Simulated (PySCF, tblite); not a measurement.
# C8H15B: geometry, infrared bands and NMR shifts

What infrared bands and NMR shifts should C8H15B (`C=CCB1CCCCC1`) show?

Programs: tblite 0.8.0 and PySCF 2.14.0, with density-fitted response routines of our own. Each step states its level of theory. These are calculated values for one molecule in the gas phase, unless marked as measured. Atoms count from 0, in the outputs and in this text.

**1. The molecule as given**

24 atoms, charge 0, multiplicity 1; geometry from: force field or distance geometry start.

Bonds of the start (Å): C0–C1 1.36, C1–C2 1.45, C2–B3 1.58, B3–C4 1.61, C4–C5 1.53, C5–C6 1.52, C6–C7 1.50, C7–C8 1.48, C8–B3 1.59, C0–H9 1.08, C0–H10 1.08, C1–H11 1.10, C2–H12 1.12, C2–H13 1.11, C4–H14 1.08, C4–H15 1.10, C5–H16 1.10, C5–H17 1.11, C6–H18 1.11, C6–H19 1.12, C7–H20 1.11, C7–H21 1.13, C8–H22 1.10, C8–H23 1.12.

**2. Optimising the geometry with GFN2-xTB**

What the job is given:

```
{"job": {"kind": "relax", "xc": "GFN2-xTB", "basis": "xTB"}, "charge": 0, "multiplicity": 1}
C      3.775900    -0.884000    -0.137800
C      2.662600    -0.296100     0.370200
C      1.767100     0.552200    -0.386600
B      0.267200     0.070300    -0.490900
C     -0.364100    -1.064300     0.462400
C     -1.631100    -0.447900     1.048000
C     -2.542100    -0.185700    -0.136000
C     -2.104300     1.009500    -0.920300
C     -0.677700     1.036500    -1.327000
H      4.049100    -0.748900    -1.172000
H      4.413400    -1.511900     0.467400
H      2.443600    -0.484100     1.428800
H      2.150100     0.537100    -1.435600
H      1.732700     1.613600    -0.071200
H      0.275100    -1.353200     1.285900
H     -0.725300    -1.927800    -0.121000
H     -1.309900     0.459400     1.575800
H     -2.176000    -1.148500     1.711600
H     -2.517100    -1.080700    -0.794300
H     -3.598600    -0.028400     0.213100
H     -2.731700     1.024600    -1.840900
H     -2.370400     1.977100    -0.404400
H     -0.480500     0.828300    -2.386100
H     -0.319700     2.072400    -1.098100
```

Command:

```bash
$ OMP_NUM_THREADS=1 python probes_run.py task.json out
```

This one command runs all jobs of the session in turn.

Output:

```text
step      E/eV     max force
  0    -706.06341    3.035
  1    -706.30183    2.069
  2    -706.37500    0.849
  3    -706.43867    0.671
  4    -706.50899    0.316
  5    -706.52275    0.301
  6    -706.55132    0.387
  7    -706.56486    0.288
  8    -706.57679    0.224
  9    -706.58696    0.230
 10    -706.60021    0.257
 11    -706.61344    0.255
 12    -706.62590    0.276
 13    -706.63697    0.258
 14    -706.64834    0.254
 15    -706.65936    0.231
 16    -706.66750    0.184
 17    -706.67287    0.159
 18    -706.67734    0.160
 19    -706.68212    0.181
 20    -706.68765    0.177
 21    -706.69319    0.165
 22    -706.69850    0.204
 23    -706.70406    0.202
 24    -706.71040    0.180
 25    -706.71758    0.190
 26    -706.72529    0.191
 27    -706.73322    0.195
 28    -706.74113    0.197
 29    -706.74901    0.196
 30    -706.75625    0.199
 31    -706.76212    0.145
 32    -706.76660    0.107
 33    -706.77002    0.114
 34    -706.77261    0.199
 35    -706.77499    0.180
 36    -706.77762    0.125
 37    -706.78164    0.100
 38    -706.78375    0.106
 39    -706.78672    0.117
 40    -706.78830    0.097
 41    -706.78978    0.073
 42    -706.79107    0.067
 43    -706.79221    0.055
 44    -706.79298    0.054
 45    -706.79363    0.049
 46    -706.79438    0.056
 47    -706.79518    0.048
 48    -706.79580    0.041
 49    -706.79620    0.037
 50    -706.79653    0.036
 51    -706.79688    0.033
 52    -706.79720    0.032
 53    -706.79744    0.035
 54    -706.79767    0.035
 55    -706.79794    0.034
 56    -706.79824    0.031
 57    -706.79848    0.024
 58    -706.79864    0.022
 59    -706.79876    0.022
 60    -706.79887    0.018
 61    -706.79896    0.018
 62    -706.79902    0.020
 63    -706.79907    0.020
 64    -706.79914    0.023
 65    -706.79923    0.026
 66    -706.79931    0.021
 67    -706.79939    0.018
 68    -706.79946    0.017
 69    -706.79954    0.017
 70    -706.79964    0.024
 71    -706.79976    0.030
 72    -706.79991    0.029
 73    -706.80010    0.035
 74    -706.80029    0.032
 75    -706.80046    0.025
 76    -706.80058    0.026
 77    -706.80071    0.024
 78    -706.80083    0.022
 79    -706.80096    0.022
 80    -706.80107    0.023
 81    -706.80118    0.020
 82    -706.80129    0.023
 83    -706.80139    0.024
 84    -706.80149    0.020
 85    -706.80157    0.018
 86    -706.80165    0.020
 87    -706.80172    0.018
 88    -706.80179    0.020
 89    -706.80185    0.018
 90    -706.80193    0.023
 91    -706.80202    0.027
 92    -706.80213    0.023
 93    -706.80223    0.021
 94    -706.80233    0.022
 95    -706.80243    0.024
 96    -706.80254    0.029
 97    -706.80268    0.028
 98    -706.80284    0.042
 99    -706.80304    0.029
100    -706.80329    0.034
101    -706.80349    0.041
102    -706.80368    0.032
103    -706.80388    0.025
104    -706.80407    0.027
105    -706.80422    0.029
106    -706.80434    0.026
107    -706.80444    0.051
108    -706.80453    0.017
109    -706.80461    0.019
110    -706.80465    0.013
111    -706.80468    0.012
112    -706.80471    0.009
```

Along the way: (not every step is listed)

| step | energy from step 0 (eV) | largest force (eV/Å) |
| --- | --- | --- |
| 0 | 0.0000 | 3.0351 |
| 1 | -0.2384 | 2.0685 |
| 2 | -0.3116 | 0.8493 |
| 3 | -0.3753 | 0.6708 |
| 4 | -0.4456 | 0.3158 |
| 5 | -0.4593 | 0.3009 |
| 6 | -0.4879 | 0.3868 |
| 7 | -0.5014 | 0.2884 |
| 8 | -0.5134 | 0.2237 |
| 17 | -0.6095 | 0.1587 |
| 26 | -0.6619 | 0.1912 |
| 35 | -0.7116 | 0.1799 |
| 44 | -0.7296 | 0.0537 |
| 53 | -0.7340 | 0.0350 |
| 62 | -0.7356 | 0.0196 |
| 71 | -0.7364 | 0.0296 |
| 80 | -0.7377 | 0.0227 |
| 89 | -0.7384 | 0.0184 |
| 98 | -0.7394 | 0.0423 |
| 107 | -0.7410 | 0.0508 |
| 108 | -0.7411 | 0.0174 |
| 109 | -0.7412 | 0.0193 |
| 110 | -0.7412 | 0.0135 |
| 111 | -0.7413 | 0.0116 |
| 112 | -0.7413 | 0.0087 |

Distances of close pairs at the start and the end, largest changes first:

| bond | before (Å) | after (Å) | change (Å) |
| --- | --- | --- | --- |
| C7–C8 | 1.484 | 1.534 | +0.050 |
| C1–C2 | 1.447 | 1.494 | +0.046 |
| C0–C1 | 1.358 | 1.320 | -0.037 |
| C7–H21 | 1.128 | 1.093 | -0.036 |
| B3–C4 | 1.611 | 1.576 | -0.034 |
| C6–H19 | 1.124 | 1.093 | -0.031 |
| C6–C7 | 1.495 | 1.526 | +0.031 |
| C8–H23 | 1.120 | 1.093 | -0.027 |

The final coordinates are the input of the step that follows.

**3. Vibrational analysis with GFN2-xTB**

What the job is given:

```
{"job": {"kind": "ir", "xc": "GFN2-xTB", "basis": "xTB"}, "charge": 0, "multiplicity": 1}
C      3.615847    -1.074907    -0.244055
C      2.769258    -0.260357     0.358479
C      1.858890     0.690722    -0.346811
B      0.315614     0.318297    -0.320479
C     -0.277917    -0.779021     0.643208
C     -1.762217    -0.584148     0.978043
C     -2.577844    -0.239998    -0.264506
C     -2.119178     1.083199    -0.870153
C     -0.666053     1.000061    -1.353383
H      3.717426    -1.092522    -1.317357
H      4.243041    -1.757547     0.303830
H      2.692523    -0.268298     1.438342
H      2.200856     0.825843    -1.376031
H      1.947728     1.672714     0.132413
H      0.286064    -0.900315     1.570146
H     -0.167523    -1.732720     0.112406
H     -1.860050     0.229934     1.700564
H     -2.164574    -1.487129     1.444383
H     -2.468243    -1.036612    -1.004332
H     -3.635816    -0.172329     0.001118
H     -2.777283     1.356923    -1.698965
H     -2.200743     1.866876    -0.113001
H     -0.645687     0.372211    -2.252239
H     -0.335856     1.988887    -1.680599
```

Output:

```text
mode    cm-1     km/mol
  1      14.2      0.58
  2      44.7      0.20
  3      87.3      0.21
  4     161.0      0.33
  5     176.1      0.78
  6     267.2      0.04
  7     307.2      0.46
  8     337.0      0.05
  9     384.6      2.07
 10     403.4      0.05
 11     429.0      1.48
 12     536.6     12.13
 13     610.8      1.87
 14     657.6      1.43
 15     684.4      3.44
 16     742.8     18.65
 17     836.8     77.58
 18     883.2      1.74
 19     884.2     14.44
 20     885.6      1.49
 21     928.0      1.76
 22     953.1      9.02
 23     962.4     11.81
 24    1007.0     38.87
 25    1026.2      9.49
 26    1042.4      7.44
 27    1048.4      4.82
 28    1075.0     55.44
 29    1093.0     24.07
 30    1123.5     62.19
 31    1146.7     16.31
 32    1171.3     30.92
 33    1183.6     41.50
 34    1205.5      2.75
 35    1241.3      0.05
 36    1245.7     14.15
 37    1252.4     38.09
 38    1300.8     25.45
 39    1303.6      6.07
 40    1316.4     53.37
 41    1342.5      5.14
 42    1357.5      1.23
 43    1358.7      0.56
 44    1415.7     12.26
 45    1449.2      8.45
 46    1463.8      6.70
 47    1467.2      3.35
 48    1490.0      0.18
 49    1496.9      0.55
 50    1509.3      0.04
 51    1717.2     29.53
 52    2917.9      5.55
 53    2920.1      0.27
 54    2923.4     63.57
 55    2951.9     47.87
 56    2953.4     47.94
 57    2958.2     14.74
 58    2967.3      4.73
 59    2970.3      8.10
 60    2973.6    111.89
 61    2977.0     79.35
 62    2979.0    150.36
 63    2983.2     80.78
 64    3048.8     49.97
 65    3093.5     31.40
 66    3119.1     68.52
```

Which atoms move in the most intense modes:

| cm⁻¹ | km/mol | atoms |
| --- | --- | --- |
| 837 | 77.6 | B3 16 %, C8 11 %, C4 10 % |
| 1124 | 62.2 | B3 32 %, H19 12 % |
| 2923 | 63.6 | H13 41 %, H22 38 % |
| 2974 | 111.9 | H23 29 %, H16 28 %, H14 10 % |
| 2977 | 79.3 | H19 38 %, H18 33 %, H20 10 % |
| 2979 | 150.4 | H21 38 %, H18 23 %, H23 12 % |
| 2983 | 80.8 | H14 70 %, H16 12 % |
| 3119 | 68.5 | H10 68 %, H9 21 % |

**4. NMR shieldings: PBE0/pcSseg-1**

Same as in step 3 but for these lines:

```diff
@@ -1,2 +1,2 @@
-{"job": {"kind": "ir", "xc": "GFN2-xTB", "basis": "xTB"}, "charge": 0, "multiplicity": 1}
+{"job": {"kind": "nmr", "xc": "PBE0", "basis": "pcSseg-1"}, "charge": 0, "multiplicity": 1}
 C      3.615847    -1.074907    -0.244055
```

With the program's defaults for keys left out, this is: GIAO PBE0/pcSseg-1 NMR shielding, non-relativistic, gas phase.

Output:

```text
coarse grid: 19080 points
cycle   1  E = -338.1199598992  dE =  9.449e-01  |g| = 5.478e-01  |ddm| = 4.235e+00
cycle   2  E = -338.1064409653  dE =  1.352e-02  |g| = 6.077e-01  |ddm| = 1.074e+00
cycle   3  E = -338.2034368586  dE = -9.700e-02  |g| = 5.321e-02  |ddm| = 6.089e-01
cycle   4  E = -338.2039772828  dE = -5.404e-04  |g| = 2.251e-02  |ddm| = 7.321e-02
cycle   5  E = -338.2040982029  dE = -1.209e-04  |g| = 5.862e-03  |ddm| = 2.358e-02
cycle   6  E = -338.2041062396  dE = -8.037e-06  |g| = 1.794e-03  |ddm| = 6.146e-03
final grid: 181456 points
cycle   7  E = -338.2575443268  dE = -6.361e-05  |g| = 1.026e-02  |ddm| = 4.024e-02
cycle   8  E = -338.2575338286  dE =  1.050e-05  |g| = 1.221e-02  |ddm| = 1.938e-02
cycle   9  E = -338.2575716212  dE = -3.779e-05  |g| = 1.194e-03  |ddm| = 1.076e-02
cycle  10  E = -338.2575719510  dE = -3.298e-07  |g| = 3.814e-04  |ddm| = 1.307e-03
cycle  11  E = -338.2575719858  dE = -3.480e-08  |g| = 1.074e-04  |ddm| = 3.956e-04
cycle  12  E = -338.2575719885  dE = -2.671e-09  |g| = 3.016e-05  |ddm| = 1.096e-04
cycle  13  E = -338.2575719887  dE = -2.345e-10  |g| = 2.140e-06  |ddm| = 2.953e-05
converged SCF energy = -338.2575719887

GIAO shielding tensors (ppm)
atom      isotropic    diamagn.    paramagn.     s11        s22        s33       span
  0 C       69.400     252.678    -183.278    -41.071     92.486    156.785    197.856
  1 C       39.726     256.120    -216.394    -84.312     40.837    162.653    246.965
  2 C      145.491     253.156    -107.665    130.378    139.202    166.894     36.516
  3 B       12.074     187.348    -175.274    -49.504    -33.160    118.886    168.390
  4 C      159.125     252.869     -93.744    141.599    152.714    183.062     41.463
  5 C      157.825     246.365     -88.540    148.194    153.646    171.637     23.443
  6 C      155.142     247.900     -92.758    150.887    156.042    158.497      7.610
  7 C      157.586     246.652     -89.066    148.090    153.219    171.449     23.358
  8 C      157.402     252.950     -95.548    141.871    154.343    175.992     34.121
  9 H       26.669      31.327      -4.658     23.397     25.891     30.717      7.319
 10 H       26.620      28.243      -1.622     23.435     25.661     30.766      7.331
 11 H       25.129      31.781      -6.652     22.650     24.530     28.206      5.556
 12 H       29.356      33.183      -3.826     25.585     31.081     31.404      5.819
 13 H       29.628      31.233      -1.605     25.846     29.360     33.677      7.831
 14 H       29.778      33.807      -4.028     24.285     29.533     35.517     11.232
 15 H       30.906      32.832      -1.926     26.106     30.637     35.976      9.870
 16 H       30.405      31.302      -0.897     26.370     29.153     35.690      9.320
 17 H       29.666      30.176      -0.509     24.260     28.471     36.268     12.008
 18 H       30.394      31.085      -0.691     26.980     28.918     35.285      8.305
 19 H       29.851      28.847       1.004     24.911     28.049     36.593     11.683
 20 H       29.693      29.148       0.545     24.361     28.272     36.445     12.085
 21 H       30.409      30.807      -0.398     26.635     28.969     35.625      8.990
 22 H       30.872      32.096      -1.224     26.598     29.957     36.060      9.463
 23 H       30.072      32.195      -2.123     25.495     29.724     34.997      9.501
```

Run time: 3.1 min. Hardware: 1 thread of Intel Xeon at 2.50GHz, shared host; peak memory 0.99 GiB.

The references, computed at this level on geometries of the same kind, shield at (ppm): 1H TMS 31.72, 13C TMS 186.9, 11B BF3·OEt2 100.1. Their shielding less the atom's gives the shift. The references are single molecules in the gas phase. Atoms listed in one row are averaged.

| atoms | environment | σ (ppm) | δ (ppm) | δ scaled to CDCl3 |
| --- | --- | --- | --- | --- |
| C1 | alkene CH | 39.7 | 147.2 | 141.8 |
| C0 | terminal =CH2 carbon | 69.4 | 117.5 | 112.8 |
| C2 | allylic sp3 CH2 bonded to B | 145.5 | 41.4 | 38.5 |
| C6 | sp3 CH2 in a ring | 155.1 | 31.8 | 29.1 |
| C5, C7 | sp3 CH2 in a ring | 157.7 | 29.2 | 26.6 |
| C4, C8 | sp3 CH2 bonded to B | 158.3 | 28.7 | 26.1 |
| H11 | hydrogen on an alkene CH | 25.13 | 6.59 | 6.32 |
| H10 | hydrogen on a terminal =CH2 carbon | 26.62 | 5.10 | 4.91 |
| H9 | hydrogen on a terminal =CH2 carbon | 26.67 | 5.05 | 4.86 |
| H12, H13 | hydrogen on an allylic sp3 CH2 bonded to B | 29.49 | 2.22 | 2.20 |
| H16, H17, H20, H21 | hydrogen on an sp3 CH2 in a ring | 30.04 | 1.67 | 1.68 |
| H18, H19 | hydrogen on an sp3 CH2 in a ring | 30.12 | 1.59 | 1.61 |
| H14, H15, H22, H23 | hydrogen on an sp3 CH2 bonded to B | 30.41 | 1.31 | 1.34 |
| B3 | boron bonded to 3 C, in a 6-membered ring | 12.1 | 88.0 | – |

The scaled column applies a straight-line fit of computed shieldings to shifts measured in CDCl3 (root-mean-square error 0.16 ppm for H, 1.9 ppm for C).

The run also stored atomic charges by several schemes (e):

| atoms | Mulliken | IAO | Hirshfeld | ESP fit |
| --- | --- | --- | --- | --- |
| C0 | -0.17 | -0.34 | -0.12 | -0.58 |
| C1 | -0.24 | -0.11 | -0.03 | 0.01 |
| C2 | -0.41 | -0.41 | -0.14 | -0.38 |
| B3 | 0.61 | 0.34 | 0.21 | 0.45 |
| C4, C8 | -0.46 | -0.41 | -0.14 | -0.21 |
| C5, C7 | -0.21 | -0.24 | -0.07 | 0.05 |
| C6 | -0.23 | -0.25 | -0.07 | -0.12 |

Mayer bond orders: C0–C1 1.99, C1–C2 1.06, C2–B3 0.96, B3–C4 0.99, C4–C5 1.05, C5–C6 1.04, C6–C7 1.04, C7–C8 1.05, C8–B3 0.99.

Ring of atoms B3, C4, C5, C6, C7, C8: NICS(0) 1.4, NICS(1) -1.2, NICS(1)zz 3.4 ppm.

Orbitals, density, ELF and potential are computed afterwards from the orbital file.

Frontier orbitals at PBE0/pcSseg-1, with the share of their density that lies nearest to each atom:

| orbital | energy (eV) | lies on |
| --- | --- | --- |
| HOMO | -6.99 | C0 34 %; C1 25 %; C2 8 % |
| LUMO | -0.48 | B3 54 %; H13, H15, H22 about 7 % each |

ELF in a plane through or near 9 of the atoms.

Values, 10 rows by 14 columns:
```
0.00 0.00 0.00 0.00 0.00 0.00 0.00 0.00 0.00 0.00 0.00 0.00 0.00 0.00
0.00 0.00 0.00 0.00 0.00 0.00 0.00 0.01 0.01 0.00 0.00 0.00 0.00 0.00
0.00 0.00 0.00 0.00 0.14 0.57 0.01 0.98 0.92 0.03 0.34 0.00 0.00 0.00
0.00 0.00 0.00 0.01 0.70 0.99 0.07 0.72 0.63 0.70 0.97 0.09 0.00 0.00
0.00 0.00 0.27 0.52 0.33 0.23 0.83 0.90 0.71 0.42 0.27 0.01 0.00 0.00
0.00 0.01 0.32 0.76 0.30 0.51 0.50 0.90 0.05 0.60 0.82 0.71 0.00 0.00
0.00 0.00 0.84 0.16 0.38 0.04 0.78 0.15 0.32 0.58 0.68 0.70 0.00 0.00
0.00 0.00 0.01 0.00 0.01 0.01 0.92 0.33 0.80 0.95 0.01 0.00 0.00 0.00
0.00 0.00 0.00 0.00 0.00 0.00 0.02 0.00 0.46 0.77 0.00 0.00 0.00 0.00
0.00 0.00 0.00 0.00 0.00 0.00 0.00 0.00 0.00 0.00 0.00 0.00 0.00 0.00
```
The map spans 14.1 Å across and 10.1 Å up, centred on the molecule. Atoms in the plane (x, y in Å): C1 (-2.8, -0.2), B3 (-0.3, 0.4), C4 (0.1, -1.2), C5 (1.6, -1.5), C7 (2.3, 1.0), C8 (0.8, 1.4), H12 (-2.0, 1.7), H17 (1.9, -2.5), H23 (0.7, 2.4).

log10 of the density (e/Å³) in the same plane.

Values, 10 rows by 14 columns:
```
-4.0 -4.0 -4.0 -4.0 -4.0 -4.0 -4.0 -4.0 -4.0 -4.0 -4.0 -4.0 -4.0 -4.0
-4.0 -4.0 -4.0 -4.0 -4.0 -3.9 -3.5 -2.8 -2.8 -3.7 -4.0 -4.0 -4.0 -4.0
-4.0 -4.0 -4.0 -3.5 -2.2 -1.7 -2.1 -0.8 -0.8 -1.9 -2.0 -3.1 -4.0 -4.0
-4.0 -4.0 -2.9 -2.2 -1.0  0.0 -1.1 -0.1  0.1 -0.2 -0.6 -2.3 -4.0 -4.0
-4.0 -3.2 -1.8 -0.9 -0.5  0.3  0.0  0.1 -0.1  1.3 -0.8 -2.3 -4.0 -4.0
-4.0 -2.8 -1.3  0.0  1.2 -0.4 -0.3  0.0 -0.8  0.0 -0.4 -1.6 -3.4 -4.0
-4.0 -3.0 -1.4 -1.1 -0.8 -1.4 -0.3  0.6  0.3 -0.2 -0.9 -1.8 -3.5 -4.0
-4.0 -3.9 -2.8 -2.5 -2.4 -2.2 -0.9 -0.9 -0.3 -0.5 -2.1 -3.2 -4.0 -4.0
-4.0 -4.0 -4.0 -4.0 -4.0 -3.4 -2.6 -2.5 -1.7 -1.7 -3.0 -4.0 -4.0 -4.0
-4.0 -4.0 -4.0 -4.0 -4.0 -4.0 -4.0 -4.0 -3.5 -3.5 -4.0 -4.0 -4.0 -4.0
```
The map spans 14.1 Å across and 10.1 Å up, centred on the molecule. Atoms in the plane (x, y in Å): C1 (-2.8, -0.2), B3 (-0.3, 0.4), C4 (0.1, -1.2), C5 (1.6, -1.5), C7 (2.3, 1.0), C8 (0.8, 1.4), H12 (-2.0, 1.7), H17 (1.9, -2.5), H23 (0.7, 2.4).

On the surface of density 0.002 e/bohr³ the electrostatic potential runs from -0.81 V near C0 to 0.94 V near B3.

**5. What came out**

| quantity | value |
| --- | --- |
| strongest single infrared mode (GFN2-xTB) | 2979 cm⁻¹, 150 km/mol |
| zero-point energy (GFN2-xTB) | 132.6 kcal/mol |
| 13C shifts against TMS (PBE0/pcSseg-1) | 147.2, 117.5, 41.4, 31.8, 29.2, 28.7 ppm |
| 1H shifts against TMS (PBE0/pcSseg-1) | 6.59, 5.10, 5.05, 2.22, 1.67, 1.59, 1.31 ppm |
| 11B shifts against BF3·OEt2 (PBE0/pcSseg-1) | 88.0 ppm |
| surface potential, least and greatest | -0.81 V and 0.94 V |

Relaxing lowered the energy by 0.741 eV in 112 steps; the bonded pair that moved most is C7–C8, from 1.484 to 1.534 Å. No mode is imaginary among the 66: a minimum at this level. Unscaled tight-binding wavenumbers are off by several per cent, some by more. Its intensities can rank the bands wrongly. The most deshielded carbon is C1 (alkene CH), at 147.2 ppm: the olefinic region. The most deshielded hydrogen is H11 (hydrogen on an alkene CH), at 6.59 ppm: olefinic region. At PBE0/pcSseg-1: The largest span, 247 ppm, is at C1, where the paramagnetic term is -216 ppm. At PBE0/pcSseg-1, counted by nearest atom on the grid, the HOMO lies on C0 34 %; C1 25 %, the LUMO on B3 54 %; H13, H15, H22 about 7 % each.
